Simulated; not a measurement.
# NiPt4: properties of a relaxed candidate, part 2 of 4

The task, for NiPt4: see whether it has a gap, which orbitals make up the states near it and how charge is shared, tighten the relaxation and test it by its phonons.

DFT PBE, scalar-relativistic, plane waves, PAW. Earlier steps stand in the parts before.

## Step 3: Variant: ecutrho_ratio 9, mixing.algorithm broyden, mixing.beta 0.3, mixing.ndim 2, dr2_threshold 0.0001

Input file input.yaml:

```yaml
crystal:
  lattice:
    - [-3.0795440531, 3.0795440531, 1.9537510131]
    - [3.0795440531, -3.0795440531, 1.9537510131]
    - [3.0795440531, 3.0795440531, -1.9537510131]
  atoms:
    - { symbol: Ni, position: [0.5, 0.5, 0.0], spin: 0.82 }
    - { symbol: Pt, position: [0.1043872971, 0.7020750217, 0.8064623188], spin: 0.23 }
    - { symbol: Pt, position: [0.8956127029, 0.2979249783, 0.1935376812], spin: 0.23 }
    - { symbol: Pt, position: [0.7020750217, 0.8956127029, 0.5976877246], spin: 0.23 }
    - { symbol: Pt, position: [0.2979249783, 0.1043872971, 0.4023122754], spin: 0.23 }
basis:
  ecutwfc: 420
  ecutrho_ratio: 9
kpoints:
  mp_grid: { grid: [12, 12, 12] }
hamiltonian:
  xc: pbe
scf:
  occupations: { method: gaussian, width: 0.1 }
  mixing: { algorithm: broyden, beta: 0.3, ndim: 2 }
  convergence: { dr2_threshold: 0.0001 }
output:
  forces: true
  eigenvalues: true
  stress: true
magnetization:
  spin_polarized: true
```

Started as:

```
$ dft run input.yaml --threads 4 --pin off --max-ram 8192MiB --backend cpu --events-out ev --progress --plain --runs-dir out
```

What it wrote:

```text
Warning: scf.convergence.dr2_threshold = 1e-4 eV is looser than this run's default, which is 1e-7 eV or tighter. The error in the forces grows as the threshold's square root, so leave the key out unless less accurate forces are enough
Warning: output.stress: scf.convergence.dr2_threshold = 1e-4 eV is looser than the 5e-10 eV advised for a printed stress (1e-10 eV for each atom of the cell: 5). What an SCF threshold leaves in a stress goes as its square root, and in the free energy as the threshold itself, and one threshold admits the most on a small cell: of the crystals measured, under no hybrid functional and no lock of the moments, on runs that ended without the residual-converged pass, on stresses that held no estimate of that error, the worst erred by over 100 MPa in a component at 1e-7 eV an atom and by under 5 at 1e-10. Set scf.convergence.dr2_threshold to 5e-10 eV or tighter. The threshold is an SCF's pass mark: one that does not reach it within its budget of iterations ends unconverged, or closes short of it on a stop that the run arms, and scf.convergence.dr2_threshold's page says what that costs each kind of run
Warning: RAYON_NUM_THREADS=4 ignored (pool sized by the plan → 4); use --threads N
Engine: dft, x86_64-unknown-linux-gnu
Pseudopotentials: kind: paw
Pseudopotential: Ni, paw, valence charge 18, recommended cutoff 420 eV (normal), Ni.paw
Pseudopotential: Pt, paw, valence charge 18, recommended cutoff 420 eV (normal), Pt.paw
Functional definition: PBE
  parameter kappa = 0.804
  parameter beta = 0.06672455060314922
  exchange = pbe_x(kappa = kappa, mu = beta*pi^2/3)
  correlation = pbe_c(beta = beta)
Crystal: 5 atoms, lattice volume = 74.114 Å³
Basis set: ecut = 420 eV, 1423 PW (Γ), exchange–correlation on 96×96×96 points (8 copies of the dense FFT grid, shifted against one another)
Bands: 56, of which v1, the nominal top of the filled ones, is band 45 counted from 1 (44 counted from 0)
Symmetry: 8 space group operations
Space group: I4/m (ITA 87), of the structure as read, at distance tolerance 4.2e-5 Å
Magnetic group: BNS 87.75 (UNI 735), of the structure as read, at distance tolerance 4.2e-5 Å
k-points: 242 of 1728
Non-local potential: Ni, projectors of the file, l = 0: 3, l = 1: 2, l = 2: 3, l = 3: 1
Non-local potential: Pt, projectors of the file, l = 0: 3, l = 1: 2, l = 2: 2, l = 3: 1
PAW form: soft (Blöchl's): semilocal exchange-correlation on the pseudo side does not see the compensation charge
PAW one-centre angular grid: Ni, 590 points (default); XC on 64 Gauss nodes
PAW one-centre angular grid: Pt, 590 points (default); XC on 64 Gauss nodes
Initial density: superposition of atomic densities (chi_scale 0.1, normalization cell)
Starting moments: Σ|m| = 1.74 μB on 5 of 5 sites
Initial wavefunctions: pseudopotential atomic-orbital guess
Functional: x = pbe(κ = 0.804, μ = 0.2195149727645171), c = pbe(β = 0.06672455060314922)
SCF iter   1: F=—  HF=-55930.937605 eV  |F-HF|=—  |Δ(HF+E_count)|=         —  Δρ=4.59e-2 (↑4.35e-2 ↓4.59e-2)  dr2=6.78e0  dr2_m=1.92e-2  M=1.251 μB ∫|m|=1.281 μB  β_m=1.00  ethr=3.10e-3  ⟨swp⟩=5.2  Hψ=84428  notcnv=0  defer=489
Mixer restart at iter 1: flushing history
preconditioner: auto → Kerker (q_TF=auto, 2.818 Å⁻¹)  [metal: Δε(μ)=0.000 eV  Ē_g=9.284 eV  σ=0.100 eV  W_gap=0.00  n_scr=32 (ndim 2)  ℏωp=30.5 eV  f_vac=0.000  D(μ)=9.63/eV (n_scr^D=142)]
spin=Collinear: Kerker preconditioning applied to the charge; magnetization (m = ρ↑ − ρ↓) channel mixes plain (no charge-response kernel on spin).
SCF iter   2: F=—  HF=-55931.562421 eV  |F-HF|=—  |Δ(HF+E_count)|=   6.25e-1  Δρ=3.21e-2 (↑3.08e-2 ↓3.21e-2)  dr2=3.69e0  dr2_m=9.09e-3  M=1.074 μB ∫|m|=1.155 μB  β_m=0.30  ethr=3.10e-3  ⟨swp⟩=2.0  Hψ=34554  notcnv=0  defer=1681  κ⁻¹=1.0e0(r=1)
SCF iter   3: F=—  HF=-55932.069258 eV  |F-HF|=—  |Δ(HF+E_count)|=   5.07e-1  Δρ=1.73e-2 (↑1.24e-2 ↓1.73e-2)  dr2=5.98e-1  dr2_m=7.15e-2  M=0.502 μB ∫|m|=0.720 μB  β_m=0.30  ethr=3.10e-3  ⟨swp⟩=2.8  Hψ=44183  notcnv=0  defer=1677  κ⁻¹=1.4e-2(r=2)
SCF iter   4: F=—  HF=-55932.033858 eV  |F-HF|=—  |Δ(HF+E_count)|=   3.54e-2  Δρ=1.52e-2 (↑1.18e-2 ↓1.52e-2)  dr2=4.94e-1  dr2_m=5.63e-2  M=0.527 μB ∫|m|=0.735 μB  β_m=0.30  ethr=6.65e-4  ⟨swp⟩=1.1  Hψ=31524  notcnv=0  defer=1614  κ⁻¹=2.3e-3(r=2)
SCF iter   5: F=—  HF=-55931.905963 eV  |F-HF|=—  |Δ(HF+E_count)|=   1.28e-1  Δρ=9.69e-3 (↑6.38e-3 ↓9.69e-3)  dr2=4.13e-2  dr2_m=2.95e-2  M=0.941 μB ∫|m|=1.039 μB  β_m=0.51  ethr=5.49e-4  ⟨swp⟩=2.0  Hψ=33832  notcnv=0  defer=1647  κ⁻¹=4.2e-3(r=2)
SCF iter   6: F=—  HF=-55931.951844 eV  |F-HF|=—  |Δ(HF+E_count)|=   4.59e-2  Δρ=9.18e-3 (↑5.53e-3 ↓9.18e-3)  dr2=1.89e-2  dr2_m=3.26e-2  M=1.144 μB ∫|m|=1.231 μB  β_m=0.88  ethr=4.59e-5  ⟨swp⟩=2.4  Hψ=54100  notcnv=0  defer=1641  κ⁻¹=2.3e-2(r=2)
SCF iter   7: F=—  HF=-55931.964142 eV  |F-HF|=—  |Δ(HF+E_count)|=   1.23e-2  Δρ=6.18e-3 (↑3.42e-3 ↓6.18e-3)  dr2=1.21e-2  dr2_m=1.31e-2  M=1.369 μB ∫|m|=1.459 μB  β_m=1.00  ethr=2.10e-5  ⟨swp⟩=2.0  Hψ=39205  notcnv=0  defer=1648  κ⁻¹=4.1e-1(r=2)
SCF iter   8: F=—  HF=-55931.963957 eV  |F-HF|=—  |Δ(HF+E_count)|=   1.85e-4  Δρ=1.33e-3 (↑1.33e-3 ↓1.20e-3)  dr2=2.86e-3  dr2_m=1.44e-4  M=1.712 μB ∫|m|=1.828 μB  β_m=1.00  ethr=1.34e-5  ⟨swp⟩=2.0  Hψ=45796  notcnv=0  defer=1648  κ⁻¹=2.7e-2(r=2)
SCF iter   9: F=—  HF=-55931.967124 eV  |F-HF|=—  |Δ(HF+E_count)|=   3.17e-3  Δρ=1.17e-3 (↑1.02e-3 ↓1.17e-3)  dr2=1.09e-3  dr2_m=4.45e-4  M=1.669 μB ∫|m|=1.794 μB  β_m=1.00  ethr=3.17e-6  ⟨swp⟩=2.0  Hψ=38704  notcnv=0  defer=1648  κ⁻¹=8.2e-2(r=2)
SCF iter  10: F=—  HF=-55931.968033 eV  |F-HF|=—  |Δ(HF+E_count)|=   9.10e-4  Δρ=1.24e-3 (↑1.24e-3 ↓1.20e-3)  dr2=5.69e-4  dr2_m=8.14e-4  M=1.620 μB ∫|m|=1.745 μB  β_m=1.00  ethr=1.21e-6  ⟨swp⟩=2.0  Hψ=29400  notcnv=0  defer=1648  κ⁻¹=2.4e-1(r=2)
SCF iter  11: F=—  HF=-55931.968971 eV  |F-HF|=—  |Δ(HF+E_count)|=   9.37e-4  Δρ=1.09e-3 (↑1.09e-3 ↓1.03e-3)  dr2=4.78e-4  dr2_m=6.04e-4  M=1.571 μB ∫|m|=1.693 μB  β_m=1.00  ethr=6.32e-7  ⟨swp⟩=1.5  Hψ=27382  notcnv=0  defer=1648  κ⁻¹=5.7e-2(r=2)
SCF iter  12: F=—  HF=-55931.970145 eV  |F-HF|=—  |Δ(HF+E_count)|=   1.17e-3  Δρ=4.32e-4 (↑3.01e-4 ↓4.32e-4)  dr2=6.32e-5  dr2_m=7.18e-5  M=1.289 μB ∫|m|=1.393 μB  β_m=1.00  ethr=5.31e-7  ⟨swp⟩=2.0  Hψ=49087  notcnv=0  defer=1648  κ⁻¹=5.1e-3(r=2)
SCF iter  13: F=—  HF=-55931.969587 eV  |F-HF|=—  |Δ(HF+E_count)|=   5.58e-4  Δρ=7.90e-4 (↑6.44e-4 ↓7.90e-4)  dr2=5.92e-5  dr2_m=3.34e-4  M=1.373 μB ∫|m|=1.480 μB  β_m=1.00  ethr=7.02e-8  ⟨swp⟩=2.0  Hψ=49445  notcnv=0  defer=1648  κ⁻¹=1.3e-1(r=2)
SCF iter  14: F=—  HF=-55931.969678 eV  |F-HF|=—  |Δ(HF+E_count)|=   9.12e-5  Δρ=7.72e-4 (↑6.21e-4 ↓7.72e-4)  dr2=6.56e-5  dr2_m=3.13e-4  M=1.393 μB ∫|m|=1.500 μB  β_m=1.00  ethr=6.58e-8  ⟨swp⟩=1.0  Hψ=27131  notcnv=0  defer=1648  κ⁻¹=6.8e-3(r=2)
SCF iter  15: F=—  HF=-55931.969960 eV  |F-HF|=—  |Δ(HF+E_count)|=   2.82e-4  Δρ=5.12e-4 (↑4.24e-4 ↓5.12e-4)  dr2=4.51e-5  dr2_m=1.37e-4  M=1.441 μB ∫|m|=1.551 μB  β_m=1.00  ethr=6.58e-8  ⟨swp⟩=2.0  Hψ=48955  notcnv=0  defer=1648  κ⁻¹=3.0e-2(r=2)
SCF iter  16: F=—  HF=-55931.970138 eV  |F-HF|=—  |Δ(HF+E_count)|=   1.78e-4  Δρ=1.57e-4 (↑1.57e-4 ↓1.54e-4)  dr2=1.22e-5  dr2_m=1.30e-5  M=1.492 μB ∫|m|=1.606 μB  β_m=1.00  ethr=5.01e-8  ⟨swp⟩=2.0  Hψ=44278  notcnv=0  defer=1648  κ⁻¹=2.5e-2(r=2)
SCF iter  17: F=—  HF=-55931.970157 eV  |F-HF|=—  |Δ(HF+E_count)|=   1.85e-5  Δρ=9.66e-5 (↑9.66e-5 ↓7.23e-5)  dr2=4.11e-6  dr2_m=3.14e-6  M=1.518 μB ∫|m|=1.634 μB  β_m=1.00  ethr=1.36e-8  ⟨swp⟩=2.0  Hψ=43199  notcnv=0  defer=1648  κ⁻¹=2.6e-2(r=2)
SCF iter  18: F=-55931.970146 eV  HF=-55931.970161 eV  |F-HF|=1.53e-5  |Δ(HF+E_count)|=   4.90e-6  Δρ=1.75e-4 (↑6.71e-5 ↓1.75e-4)  dr2=2.32e-5  dr2_m=2.84e-6  M=1.528 μB ∫|m|=1.645 μB  ethr=4.57e-9  ⟨swp⟩=7.0  Hψ=98076  notcnv=0
SCF 1 converged in 18 iterations: F = -55931.970146 eV  dr2 = 2.32e-5
solved again in the potential of the output density, not every published eigenvalue holds within its bar: in spin ↑, 1456 eigenvalues moved, the lowest at band 0; the one that moved furthest (k=62, band 0), published at -81.893 eV, moved by 0.028 eV, against a bar of 0.010 eV; in spin ↓, 1424 eigenvalues moved, the lowest at band 0; the one that moved furthest (k=62, band 0), published at -80.987 eV, moved by 0.028 eV, against a bar of 0.010 eV (bands and k-points counted from 0; bands.shift_under_output_density.table_levels in the report). At each k-point, in each spin channel, the i-th published eigenvalue, in ascending order, is compared with the i-th on the output side: "moved" is said of an eigenvalue by its index, where the two differ by more than its bar. The level there was still moving when the self-consistency loop ended, or the two rows pair different levels: a move about equal to the distance to the next published one (band + 1 or band - 1 at that k-point) is a sign that the rows do. An eigenvalue that was not read stands at or over a band that did not come within the tolerance in that solve, or its shift or its bar came out as no number: whether it is settled is not known. No published value changes. The table publishes no pair of band edges (a metal's, for one, or one whose gap the smearing's tails bridge, one under two Fermi levels, one with no empty band)
this state was not tested for a lower state beside it, because the mixer in use, unlike msr1, does not test its closes by its own steps (another_mixer; see scf.mixing.algorithm and scf.lower_state_search)
SCF converged after 18 iterations
Magnetization: 1.5277 μB (45.7638 up, 44.2362 down)
Absolute magnetization: 1.6449 μB (∫|ρ↑−ρ↓|, with the PAW one-centre terms)
Spin contamination: 0.0508 ħ² per cell (⟨S²⟩ above its minimum at these occupations)
Per-site moments (μB) at R_I (Å): [(0.7466571291052386, 1.1286311447217794), (0.20700034666621636, 1.120828057315096), (0.20700034666621642, 1.120828057315096), (0.2070003466662164, 1.1208280573150957), (0.20700034666621667, 1.1208280573150957)]
Free energy (F): -55931.970146 eV
Harris-Foulkes:  -55931.970161 eV  (|F-HF|=1.53e-5)
Internal energy: -55931.922312 eV  (E = F + TS)
E sigma→0 (E₀):  -55931.946229 eV
Entropy (-TS):   -0.047834 eV (-9.567 meV/atom)
Fermi energy:    21.497524 eV
--- Per-component energies (eV) ---
  E_band       = -864.132925
  E_kinetic    = 2829.852489
  E_local      = -9689.968414  (includes V_loc(G=0)·N_el)
  E_nonlocal   = 1438.740523
  E_hartree    = 3781.038181
  E_xc         = -1130.863088
  E_vxc        = -1319.284977  (∫ρ·V_xc dr)
  E_paw        = -39448.936530  (= ΣΔE_a)
  E_vpaw       = -1685.254252  (= ΣTr[D̂ρ^β])
  E_aug_tail   = 0.000098  (compensation charges beyond the density's cutoff)
  E_ewald      = -13711.785572
  E_smearing   = -0.047834  (= −TS)
  E_closure    = -0.000000  (closes the sum)
  Σ components = -55931.970146   (vs F -55931.970146, Δ=0.00e0)
--- Forces (eV/Å), atoms counted from 1 ---
  atom   1  Ni     0.00000000     0.00000000    -0.00000000
  atom   2  Pt    -0.00036681     0.00027438    -0.00000000
  atom   3  Pt     0.00036681    -0.00027438     0.00000000
  atom   4  Pt    -0.00027438    -0.00036681     0.00000000
  atom   5  Pt     0.00027438     0.00036681     0.00000000
  max |Σ_I F_I| component: 3.47e-18 eV/Å
--- Stress (GPa, compression-positive) ---
       -0.000494      -0.000021      -0.000000
        0.000021      -0.000494       0.000000
       -0.000000       0.000000      -0.027182
  P = ⅓ Tr σ = -0.0094 GPa (-0.094 kbar)
--- Band table (eV; the first three rows and the last of 484) ---
  k-point 0 ↑: bands = ["-81.8926", "-77.0215", "-76.9879", "-76.9851", "-76.9851", "-42.3023", "-42.3023", "-42.2535", "-31.4175", "-31.3892", "-31.3018", "-31.3018", "-31.2810", "-31.2810", "-31.2612", "-31.1638", "-31.1359", "-31.0733", "-31.0661", "-31.0661", "11.7471", "15.9697", "15.9697", "16.3131", "16.3936", "16.7133", "16.7517", "16.8635", "16.8635", "17.2293", "17.2293", "17.6319", "17.6348", "18.4929", "18.4929", "18.9263", "19.9114", "19.9870", "19.9870", "20.0019", "20.1567", "20.1829", "20.8170", "20.8170", "21.3894", "21.5027", "24.2399", "25.6492", "25.6492", "25.9556", "29.9562", "30.7361", "31.0290", "31.0290", "31.1569", "31.1784"]
  k-point 1 ↑: bands = ["-81.8926", "-77.0210", "-76.9890", "-76.9850", "-76.9845", "-42.3023", "-42.3023", "-42.2535", "-31.4152", "-31.3909", "-31.3121", "-31.3019", "-31.2828", "-31.2761", "-31.2493", "-31.1614", "-31.1368", "-31.0748", "-31.0715", "-31.0659", "11.8191", "15.8335", "15.9627", "16.1831", "16.3609", "16.6007", "16.8388", "16.8923", "16.9475", "17.0665", "17.2701", "17.6352", "18.0087", "18.4620", "18.5201", "18.9851", "19.7733", "19.8628", "20.0182", "20.0294", "20.1772", "20.3336", "20.6887", "20.7826", "21.4250", "21.5658", "23.8324", "25.2123", "25.6258", "26.8635", "29.8991", "30.4520", "30.4785", "30.9612", "31.0060", "31.4836"]
  k-point 2 ↑: bands = ["-81.8926", "-77.0196", "-76.9912", "-76.9849", "-76.9838", "-42.3023", "-42.3022", "-42.2535", "-31.4149", "-31.3881", "-31.3295", "-31.3021", "-31.2867", "-31.2638", "-31.2274", "-31.1557", "-31.1390", "-31.0871", "-31.0791", "-31.0656", "12.0320", "15.5737", "15.9206", "15.9276", "16.3066", "16.3945", "16.6455", "16.9735", "16.9749", "17.3296", "17.4075", "17.6621", "18.3771", "18.4642", "18.5973", "19.2392", "19.6506", "19.7324", "19.9512", "20.0515", "20.1479", "20.4170", "20.6114", "20.7070", "21.4832", "21.6705", "23.0290", "24.9622", "25.5993", "28.0321", "29.6125", "29.8503", "30.3276", "30.5335", "30.9015", "32.2323"]
  k-point 241 ↓: bands = ["-80.9871", "-76.8783", "-76.8783", "-76.8725", "-76.8640", "-41.4110", "-41.4110", "-41.3849", "-31.2840", "-31.2186", "-31.1611", "-31.1489", "-31.1489", "-31.0471", "-31.0105", "-31.0105", "-31.0023", "-31.0023", "-30.9874", "-30.9314", "14.9516", "15.0502", "15.0502", "15.4100", "16.0352", "16.0812", "16.1073", "16.1089", "17.1392", "17.1392", "18.1250", "18.1250", "18.4940", "19.0766", "20.0830", "20.2619", "20.2619", "20.3172", "20.5868", "20.6929", "20.7207", "20.7207", "21.5249", "21.7717", "21.8007", "22.0068", "22.0068", "22.0111", "22.0111", "23.3301", "30.2660", "32.9194", "32.9194", "34.3881", "34.6838", "34.9752"]
```

Run time: 81 s. Hardware: 4 threads of Intel Xeon at 2.70GHz, shared host; peak memory 1.6 GiB.

```tsv
run	ending	energy change	pressure (GPa)	gap (eV)	abs. moment (μB)	force (eV/Å)	cycles	time
step 2	converged	0	0.0	0.00	1.65	0.00	-	94 s
variant	converged	0.0 meV/atom	0.0	0.00	1.64	0.00	18	81 s
```

Changing the numerical grids, mixing and convergence setting leaves the energy as it was (0.0 meV/atom).

(Continued in part 3 of 4.)
